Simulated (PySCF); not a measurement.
# C₄H₇NSi: core binding energies at several levels of theory, part 3 of 4

PySCF 2.14.0. Atoms count from 0.

### 7 Core-electron binding energies: HF, X2C

The job: settings as JSON, then the geometry in Å.

```
{"job": {"kind": "xps", "xc": "HF"}, "charge": 0, "multiplicity": 1}
C      2.063839     0.203182    -0.446168
Si     0.543416     0.106430     0.625753
C     -0.758148    -1.173743     0.323990
C     -1.147378     0.237677    -0.198629
C     -2.233045     0.924948     0.432544
N     -3.099023     1.479068     0.971133
H      2.441326     1.235279    -0.501856
H      1.826353    -0.134977    -1.465801
H      2.867407    -0.437241    -0.050613
H      0.634901     0.676406     1.991082
H     -1.353935    -1.540227     1.166735
H     -0.622403    -1.931240    -0.455208
H     -1.152128     0.344809    -1.290904
```

Level: delta-SCF UKS HF, pcX-2 on the ionised atom, pcseg-1 elsewhere, spin-free X2C.

The log of the run:

```text
ground state, core basis on atom 0 (C), 154 functions
  cycle   1  E = -499.35318669  |g| = 5.64e-01
  cycle   2  E = -499.41734312  |g| = 4.71e-01
  cycle   3  E = -499.46517279  |g| = 8.06e-02
  cycle   4  E = -499.46798081  |g| = 1.77e-02
  cycle   5  E = -499.46810242  |g| = 5.91e-03
  cycle   6  E = -499.46811937  |g| = 2.25e-03
  cycle   7  E = -499.46812168  |g| = 7.19e-04
  cycle   8  E = -499.46812204  |g| = 2.84e-04
  E(ground) = -499.46812204 Eh
hole in C 1s of atom 0
  cycle   1  E = -488.21935520  |g| = 1.49e+00
  cycle   2  E = -488.58491870  |g| = 7.57e-01
  cycle   3  E = -488.77393937  |g| = 9.83e-02
  cycle   4  E = -488.77810522  |g| = 2.17e-02
  cycle   5  E = -488.77862061  |g| = 1.46e-02
  cycle   6  E = -488.77895925  |g| = 8.35e-03
  cycle   7  E = -488.77908629  |g| = 4.09e-03
  cycle   8  E = -488.77911182  |g| = 1.28e-03
  cycle   9  E = -488.77911445  |g| = 3.02e-04
  E(ion) = -488.77911445 Eh   <S^2> = 0.7840   hole on atom = 1.000   binding energy = 290.863 eV
ground state, core basis on atom 1 (Si), 165 functions
  cycle   1  E = -499.53987291  |g| = 7.37e-02
  cycle   2  E = -499.54010026  |g| = 8.01e-03
  cycle   3  E = -499.54011256  |g| = 3.21e-03
  cycle   4  E = -499.54011513  |g| = 1.06e-03
  cycle   5  E = -499.54011549  |g| = 4.78e-04
  E(ground) = -499.54011549 Eh
hole in Si 1s of atom 1
  cycle   1  E = -430.57700530  |g| = 4.32e+00
  cycle   2  E = -431.50576334  |g| = 1.04e+00
  cycle   3  E = -431.63325289  |g| = 1.23e-01
  cycle   4  E = -431.63926840  |g| = 3.92e-02
  cycle   5  E = -431.63999460  |g| = 1.25e-02
  cycle   6  E = -431.64009931  |g| = 5.92e-03
  cycle   7  E = -431.64015127  |g| = 2.94e-03
  cycle   8  E = -431.64017655  |g| = 2.04e-03
  cycle   9  E = -431.64019446  |g| = 1.31e-03
  cycle  10  E = -431.64020540  |g| = 7.90e-04
  cycle  11  E = -431.64020868  |g| = 6.33e-04
  cycle  12  E = -431.64021080  |g| = 5.55e-04
  cycle  13  E = -431.64021328  |g| = 4.85e-04
  E(ion) = -431.64021328 Eh   <S^2> = 0.7589   hole on atom = 1.000   binding energy = 1847.650 eV
hole in Si 2p of atom 1
  cycle   1  E = -495.28703417  |g| = 1.21e+00
  cycle   2  E = -495.56681700  |g| = 4.46e-01
  cycle   3  E = -495.61610618  |g| = 5.01e-02
  cycle   4  E = -495.61758284  |g| = 2.81e-02
  cycle   5  E = -495.61809967  |g| = 1.30e-02
  cycle   6  E = -495.61832357  |g| = 7.92e-03
  cycle   7  E = -495.61853693  |g| = 5.27e-03
  cycle   8  E = -495.61868054  |g| = 3.33e-03
  cycle   9  E = -495.61874071  |g| = 2.09e-03
  cycle  10  E = -495.61876126  |g| = 1.78e-03
  cycle  11  E = -495.61877701  |g| = 1.61e-03
  cycle  12  E = -495.61880707  |g| = 1.32e-03
  cycle  13  E = -495.61883307  |g| = 1.05e-03
  cycle  14  E = -495.61885080  |g| = 7.85e-04
  cycle  15  E = -495.61886056  |g| = 5.55e-04
  cycle  16  E = -495.61886448  |g| = 3.79e-04
  E(ion) = -495.61886448 Eh   <S^2> = 0.8033   hole on atom = 1.002   binding energy = 106.703 eV
  2p3/2 = 106.488 eV   2p1/2 = 107.082 eV
ground state, core basis on atom 2 (C), 154 functions
  cycle   1  E = -499.47152359  |g| = 2.81e-02
  cycle   2  E = -499.47163143  |g| = 5.22e-03
  cycle   3  E = -499.47163838  |g| = 3.07e-03
  cycle   4  E = -499.47164084  |g| = 8.10e-04
  cycle   5  E = -499.47164106  |g| = 3.14e-04
  E(ground) = -499.47164106 Eh
hole in C 1s of atom 2
  cycle   1  E = -488.22137367  |g| = 1.50e+00
  cycle   2  E = -488.54637088  |g| = 8.55e-01
  cycle   3  E = -488.79323485  |g| = 1.16e-01
  cycle   4  E = -488.79921894  |g| = 3.43e-02
  cycle   5  E = -488.79995698  |g| = 1.99e-02
  cycle   6  E = -488.80048023  |g| = 1.10e-02
  cycle   7  E = -488.80079128  |g| = 4.84e-03
  cycle   8  E = -488.80085858  |g| = 2.16e-03
  cycle   9  E = -488.80087314  |g| = 1.51e-03
  cycle  10  E = -488.80088110  |g| = 1.36e-03
  cycle  11  E = -488.80089239  |g| = 1.20e-03
  cycle  12  E = -488.80091218  |g| = 9.31e-04
  cycle  13  E = -488.80092558  |g| = 7.26e-04
  cycle  14  E = -488.80093454  |g| = 4.97e-04
  E(ion) = -488.80093454 Eh   <S^2> = 0.8013   hole on atom = 1.000   binding energy = 290.365 eV
ground state, core basis on atom 3 (C), 154 functions
  cycle   1  E = -499.47332013  |g| = 2.95e-02
  cycle   2  E = -499.47342902  |g| = 6.46e-03
  cycle   3  E = -499.47343655  |g| = 4.35e-03
  cycle   4  E = -499.47344090  |g| = 8.86e-04
  cycle   5  E = -499.47344114  |g| = 2.66e-04
  E(ground) = -499.47344114 Eh
hole in C 1s of atom 3
  cycle   1  E = -488.20264010  |g| = 1.51e+00
  cycle   2  E = -488.49436401  |g| = 8.94e-01
  cycle   3  E = -488.76368039  |g| = 1.84e-01
  cycle   4  E = -488.77559270  |g| = 8.30e-02
  cycle   5  E = -488.77875817  |g| = 1.84e-02
  cycle   6  E = -488.77923843  |g| = 1.03e-02
  cycle   7  E = -488.77949992  |g| = 4.79e-03
  cycle   8  E = -488.77956724  |g| = 2.49e-03
  cycle   9  E = -488.77958831  |g| = 2.08e-03
  cycle  10  E = -488.77960519  |g| = 1.94e-03
  cycle  11  E = -488.77963933  |g| = 1.70e-03
  cycle  12  E = -488.77970675  |g| = 1.04e-03
  cycle  13  E = -488.77973106  |g| = 5.90e-04
  cycle  14  E = -488.77973479  |g| = 3.28e-04
  E(ion) = -488.77973479 Eh   <S^2> = 0.8064   hole on atom = 1.000   binding energy = 290.991 eV
ground state, core basis on atom 4 (C), 154 functions
  cycle   1  E = -499.47476880  |g| = 3.30e-02
  cycle   2  E = -499.47491579  |g| = 8.00e-03
  cycle   3  E = -499.47493061  |g| = 3.42e-03
  cycle   4  E = -499.47493352  |g| = 5.98e-04
  cycle   5  E = -499.47493366  |g| = 3.51e-04
  E(ground) = -499.47493366 Eh
hole in C 1s of atom 4
  cycle   1  E = -488.20668766  |g| = 1.49e+00
  cycle   2  E = -488.40452944  |g| = 9.89e-01
  cycle   3  E = -488.70524271  |g| = 2.96e-01
  cycle   4  E = -488.73832420  |g| = 6.97e-02
  cycle   5  E = -488.74146909  |g| = 2.96e-02
  cycle   6  E = -488.74320507  |g| = 2.78e-02
  cycle   7  E = -488.74570930  |g| = 2.70e-02
  cycle   8  E = -488.74923377  |g| = 2.60e-02
  cycle   9  E = -488.75916273  |g| = 1.53e-02
  cycle  10  E = -488.75776892  |g| = 1.55e-02
  cycle  11  E = -488.75936599  |g| = 3.41e-03
  cycle  12  E = -488.75941578  |g| = 8.87e-04
  cycle  13  E = -488.75941818  |g| = 2.66e-04
  E(ion) = -488.75941818 Eh   <S^2> = 1.3548   hole on atom = 1.000   binding energy = 291.584 eV
ground state, core basis on atom 5 (N), 154 functions
  cycle   1  E = -499.48191296  |g| = 3.01e-02
  cycle   2  E = -499.48196334  |g| = 1.45e-02
  cycle   3  E = -499.48199893  |g| = 6.69e-03
  cycle   4  E = -499.48200810  |g| = 3.38e-04
  E(ground) = -499.48200810 Eh
hole in N 1s of atom 5
  cycle   1  E = -483.92165368  |g| = 1.82e+00
  cycle   2  E = -484.19786056  |g| = 1.22e+00
  cycle   3  E = -484.61334123  |g| = 2.04e-01
  cycle   4  E = -484.62945492  |g| = 5.61e-02
  cycle   5  E = -484.63151176  |g| = 2.52e-02
  cycle   6  E = -484.63307387  |g| = 1.86e-02
  cycle   7  E = -484.63440395  |g| = 1.33e-02
  cycle   8  E = -484.63543814  |g| = 6.25e-03
  cycle   9  E = -484.63555887  |g| = 1.65e-03
  cycle  10  E = -484.63556514  |g| = 9.63e-04
  cycle  11  E = -484.63556767  |g| = 5.93e-04
  cycle  12  E = -484.63556914  |g| = 2.91e-04
  E(ion) = -484.63556914 Eh   <S^2> = 0.9102   hole on atom = 1.000   binding energy = 403.992 eV
```

It took 37 s on 1 thread of Arm Neoverse V2, shared host; peak memory 0.64 GiB.

The holes in one table. −ε is the ground-state orbital energy:

| hole | stands for | environment | ΔSCF (eV; 2p as the shell's mean) | −ε (eV) | ⟨S²⟩ |
| --- | --- | --- | --- | --- | --- |
| C1s on C0 | C0 | methyl carbon bonded to Si | 290.86 | 306.1 | 0.784 |
| Si1s on Si1 | Si1 | silicon bonded to 3 C, H, in a 3-membered ring | 1847.65 | 1876.6 | 0.759 |
| Si2p on Si1 | Si1 | silicon bonded to 3 C, H, in a 3-membered ring | 106.69 | 115.7 | 0.803 |
| C1s on C2 | C2 | three-membered-ring carbon | 290.36 | 306.1 | 0.801 |
| C1s on C3 | C3 | three-membered-ring carbon | 290.99 | 306.7 | 0.806 |
| C1s on C4 | C4 | nitrile carbon | 291.58 (doubtful) | 306.6 | 1.355 |
| N1s on N5 | N5 | nitrile nitrogen | 403.99 (doubtful) | 423.4 | 0.910 |

Doubtful: the ion did not converge, its hole moved, or its ⟨S²⟩ is well above 0.75.

With the spin-orbit splitting: Si1 2p3/2 106.49, 2p1/2 107.08 eV. The table gives each 2p level as the mean over the whole 2p shell (two parts 2p3/2, one part 2p1/2), which differs a little from the single hole in the log.

### 8 Core holes by ΔSCF: SCAN, X2C

Same as in step 7 but for these lines:

```diff
@@ -1,2 +1,2 @@
-{"job": {"kind": "xps", "xc": "HF"}, "charge": 0, "multiplicity": 1}
+{"job": {"kind": "xps", "basis": "pcX-1"}, "charge": 0, "multiplicity": 1}
 C      2.063839     0.203182    -0.446168
```

Method: delta-SCF UKS SCAN, pcX-1 on the ionised atom, pcseg-1 elsewhere, spin-free X2C.

The log of the run:

```text
ground state, core basis on atom 0 (C), 133 functions
  cycle   1  E = -501.21708360  |g| = 5.92e-01
  cycle   2  E = -501.01559687  |g| = 1.06e+00
  cycle   3  E = -501.28058494  |g| = 3.50e-01
  cycle   4  E = -501.30936500  |g| = 5.12e-02
  cycle   5  E = -501.30994087  |g| = 2.66e-02
  cycle   6  E = -501.31013294  |g| = 6.15e-03
  cycle   7  E = -501.31014189  |g| = 2.28e-03
  cycle   8  E = -501.31014307  |g| = 5.39e-04
  cycle   9  E = -501.31014427  |g| = 1.45e-04
  E(ground) = -501.35230344 Eh
hole in C 1s of atom 0
  cycle   1  E = -490.05132085  |g| = 1.50e+00
  cycle   2  E = -489.29581013  |g| = 1.80e+00
  cycle   3  E = -490.52050850  |g| = 4.29e-01
  cycle   4  E = -490.53642345  |g| = 3.94e-01
  cycle   5  E = -490.60455940  |g| = 1.70e-01
  cycle   6  E = -490.61696137  |g| = 5.11e-02
  cycle   7  E = -490.61840995  |g| = 1.14e-02
  cycle   8  E = -490.61848235  |g| = 3.28e-03
  cycle   9  E = -490.61849019  |g| = 1.44e-03
  cycle  10  E = -490.61849253  |g| = 7.82e-04
  cycle  11  E = -490.61849175  |g| = 2.68e-04
  E(ion) = -490.65918269 Eh   <S^2> = 0.7670   hole on atom = 1.000   binding energy = 290.975 eV
ground state, core basis on atom 1 (Si), 145 functions
  cycle   1  E = -501.40858558  |g| = 1.82e-01
  cycle   2  E = -501.40836725  |g| = 5.21e-02
  cycle   3  E = -501.40820162  |g| = 5.36e-02
  cycle   4  E = -501.40895221  |g| = 1.45e-02
  cycle   5  E = -501.40898466  |g| = 8.91e-03
  cycle   6  E = -501.40900155  |g| = 1.06e-03
  cycle   7  E = -501.40900137  |g| = 1.23e-04
  E(ground) = -501.40878336 Eh
hole in Si 1s of atom 1
  cycle   1  E = -432.46242784  |g| = 4.35e+00
  cycle   2  E = -432.26970288  |g| = 2.24e+00
  cycle   3  E = -432.53921479  |g| = 1.27e+00
  cycle   4  E = -433.28842484  |g| = 6.93e-01
  cycle   5  E = -433.41529575  |g| = 4.78e-01
  cycle   6  E = -433.52767764  |g| = 6.61e-02
  cycle   7  E = -433.52931408  |g| = 4.43e-02
  cycle   8  E = -433.53043487  |g| = 5.76e-03
  cycle   9  E = -433.53044759  |g| = 2.51e-03
  cycle  10  E = -433.53045133  |g| = 1.02e-03
  cycle  11  E = -433.53045223  |g| = 3.42e-04
  E(ion) = -433.53837129 Eh   <S^2> = 0.7529   hole on atom = 1.000   binding energy = 1846.848 eV
hole in Si 2p of atom 1
  cycle   1  E = -497.11738278  |g| = 1.24e+00
  cycle   2  E = -496.75380759  |g| = 1.26e+00
  cycle   3  E = -497.27510935  |g| = 5.63e-01
  cycle   4  E = -497.40154140  |g| = 3.19e-01
  cycle   5  E = -497.43897923  |g| = 1.31e-01
  cycle   6  E = -497.44752337  |g| = 3.86e-02
  cycle   7  E = -497.44835439  |g| = 6.68e-03
  cycle   8  E = -497.44837607  |g| = 2.34e-03
  cycle   9  E = -497.44837931  |g| = 8.95e-04
  cycle  10  E = -497.44837999  |g| = 3.52e-04
  E(ion) = -497.45905964 Eh   <S^2> = 0.7522   hole on atom = 1.002   binding energy = 107.477 eV
  2p3/2 = 107.235 eV   2p1/2 = 107.856 eV
ground state, core basis on atom 2 (C), 133 functions
  cycle   1  E = -501.31001671  |g| = 4.82e-02
  cycle   2  E = -501.30941530  |g| = 6.41e-02
  cycle   3  E = -501.31060231  |g| = 1.03e-02
  cycle   4  E = -501.31062378  |g| = 5.86e-03
  cycle   5  E = -501.31062483  |g| = 3.67e-03
  cycle   6  E = -501.31063082  |g| = 4.27e-04
  E(ground) = -501.35255837 Eh
hole in C 1s of atom 2
  cycle   1  E = -490.04869893  |g| = 1.51e+00
  cycle   2  E = -489.01228682  |g| = 2.00e+00
  cycle   3  E = -490.45815392  |g| = 6.07e-01
  cycle   4  E = -490.40341712  |g| = 6.85e-01
  cycle   5  E = -490.62570554  |g| = 1.12e-01
  cycle   6  E = -490.63135141  |g| = 3.11e-02
  cycle   7  E = -490.63186637  |g| = 6.87e-03
  cycle   8  E = -490.63189274  |g| = 3.61e-03
  cycle   9  E = -490.63190179  |g| = 1.49e-03
  cycle  10  E = -490.63190502  |g| = 6.73e-04
  cycle  11  E = -490.63190505  |g| = 3.16e-04
  E(ion) = -490.67265858 Eh   <S^2> = 0.7716   hole on atom = 1.000   binding energy = 290.615 eV
ground state, core basis on atom 3 (C), 133 functions
  cycle   1  E = -501.31093005  |g| = 4.46e-02
  cycle   2  E = -501.31038132  |g| = 6.20e-02
  cycle   3  E = -501.31137460  |g| = 4.55e-03
  cycle   4  E = -501.31137800  |g| = 3.08e-03
  cycle   5  E = -501.31138093  |g| = 9.97e-04
  cycle   6  E = -501.31138151  |g| = 5.22e-04
  cycle   7  E = -501.31138159  |g| = 8.88e-05
  E(ground) = -501.35361380 Eh
hole in C 1s of atom 3
  cycle   1  E = -490.02626509  |g| = 1.52e+00
  cycle   2  E = -488.66810836  |g| = 2.23e+00
  cycle   3  E = -490.23658859  |g| = 8.94e-01
  cycle   4  E = -490.44213264  |g| = 5.96e-01
  cycle   5  E = -490.60398247  |g| = 9.80e-02
  cycle   6  E = -490.60784690  |g| = 2.57e-02
  cycle   7  E = -490.60819891  |g| = 7.50e-03
  cycle   8  E = -490.60823891  |g| = 3.57e-03
  cycle   9  E = -490.60824939  |g| = 1.84e-03
  cycle  10  E = -490.60825840  |g| = 1.02e-03
  cycle  11  E = -490.60826077  |g| = 5.69e-04
  cycle  12  E = -490.60826224  |g| = 3.32e-04
  E(ion) = -490.64863685 Eh   <S^2> = 0.7709   hole on atom = 1.000   binding energy = 291.297 eV
ground state, core basis on atom 4 (C), 133 functions
  cycle   1  E = -501.30914870  |g| = 4.69e-02
  cycle   2  E = -501.30746258  |g| = 9.78e-02
  cycle   3  E = -501.30945630  |g| = 2.58e-02
  cycle   4  E = -501.30961070  |g| = 5.77e-03
  cycle   5  E = -501.30961629  |g| = 1.88e-03
  cycle   6  E = -501.30961834  |g| = 4.04e-04
  E(ground) = -501.35344277 Eh
hole in C 1s of atom 4
  cycle   1  E = -490.04319733  |g| = 1.50e+00
  cycle   2  E = -486.22272616  |g| = 2.70e+00
  cycle   3  E = -489.83357375  |g| = 1.07e+00
  cycle   4  E = -490.22928931  |g| = 9.16e-01
  cycle   5  E = -490.56463001  |g| = 2.31e-01
  cycle   6  E = -490.58290189  |g| = 1.26e-01
  cycle   7  E = -490.59132601  |g| = 3.04e-02
  cycle   8  E = -490.59186593  |g| = 1.00e-02
  cycle   9  E = -490.59198444  |g| = 5.59e-03
  cycle  10  E = -490.59205011  |g| = 4.31e-03
  cycle  11  E = -490.59209812  |g| = 1.80e-03
  cycle  12  E = -490.59210712  |g| = 9.14e-04
  cycle  13  E = -490.59210769  |g| = 3.23e-04
  E(ion) = -490.63384933 Eh   <S^2> = 0.8094   hole on atom = 1.000   binding energy = 291.695 eV
ground state, core basis on atom 5 (N), 133 functions
  cycle   1  E = -501.31143604  |g| = 7.83e-02
  cycle   2  E = -501.30146930  |g| = 2.26e-01
  cycle   3  E = -501.31261973  |g| = 1.26e-02
  cycle   4  E = -501.31265104  |g| = 6.16e-03
  cycle   5  E = -501.31266091  |g| = 1.39e-03
  cycle   6  E = -501.31266066  |g| = 2.75e-04
  E(ground) = -501.35319808 Eh
hole in N 1s of atom 5
  cycle   1  E = -485.75138802  |g| = 1.84e+00
  cycle   2  E = -483.21745747  |g| = 2.61e+00
  cycle   3  E = -486.05370145  |g| = 8.11e-01
  cycle   4  E = -486.35270483  |g| = 4.59e-01
  cycle   5  E = -486.44101325  |g| = 2.09e-01
  cycle   6  E = -486.45698465  |g| = 5.34e-02
  cycle   7  E = -486.45841239  |g| = 1.74e-02
  cycle   8  E = -486.45862044  |g| = 8.30e-03
  cycle   9  E = -486.45869561  |g| = 4.27e-03
  cycle  10  E = -486.45872793  |g| = 2.98e-03
  cycle  11  E = -486.45873631  |g| = 7.77e-04
  cycle  12  E = -486.45873656  |g| = 3.08e-04
  E(ion) = -486.49915376 Eh   <S^2> = 0.8015   hole on atom = 1.000   binding energy = 404.199 eV
```

It took 37 s on 1 thread of Arm Neoverse V2, shared host; peak memory 0.48 GiB.

The holes in one table. −ε is the ground-state orbital energy:

| hole | stands for | environment | ΔSCF (eV; 2p as the shell's mean) | −ε (eV) | ⟨S²⟩ |
| --- | --- | --- | --- | --- | --- |
| C1s on C0 | C0 | methyl carbon bonded to Si | 290.97 | 274.0 | 0.767 |
| Si1s on Si1 | Si1 | silicon bonded to 3 C, H, in a 3-membered ring | 1846.85 | 1793.9 | 0.753 |
| Si2p on Si1 | Si1 | silicon bonded to 3 C, H, in a 3-membered ring | 107.44 | 96.8 | 0.752 |
| C1s on C2 | C2 | three-membered-ring carbon | 290.61 | 274.1 | 0.772 |
| C1s on C3 | C3 | three-membered-ring carbon | 291.30 | 274.7 | 0.771 |
| C1s on C4 | C4 | nitrile carbon | 291.69 | 274.2 | 0.809 |
| N1s on N5 | N5 | nitrile nitrogen | 404.20 | 385.2 | 0.802 |

With the spin-orbit splitting: Si1 2p3/2 107.23, 2p1/2 107.86 eV. The table gives each 2p level as the mean over the whole 2p shell (two parts 2p3/2, one part 2p1/2), which differs a little from the single hole in the log.

(Continued in part 4 of 4.)
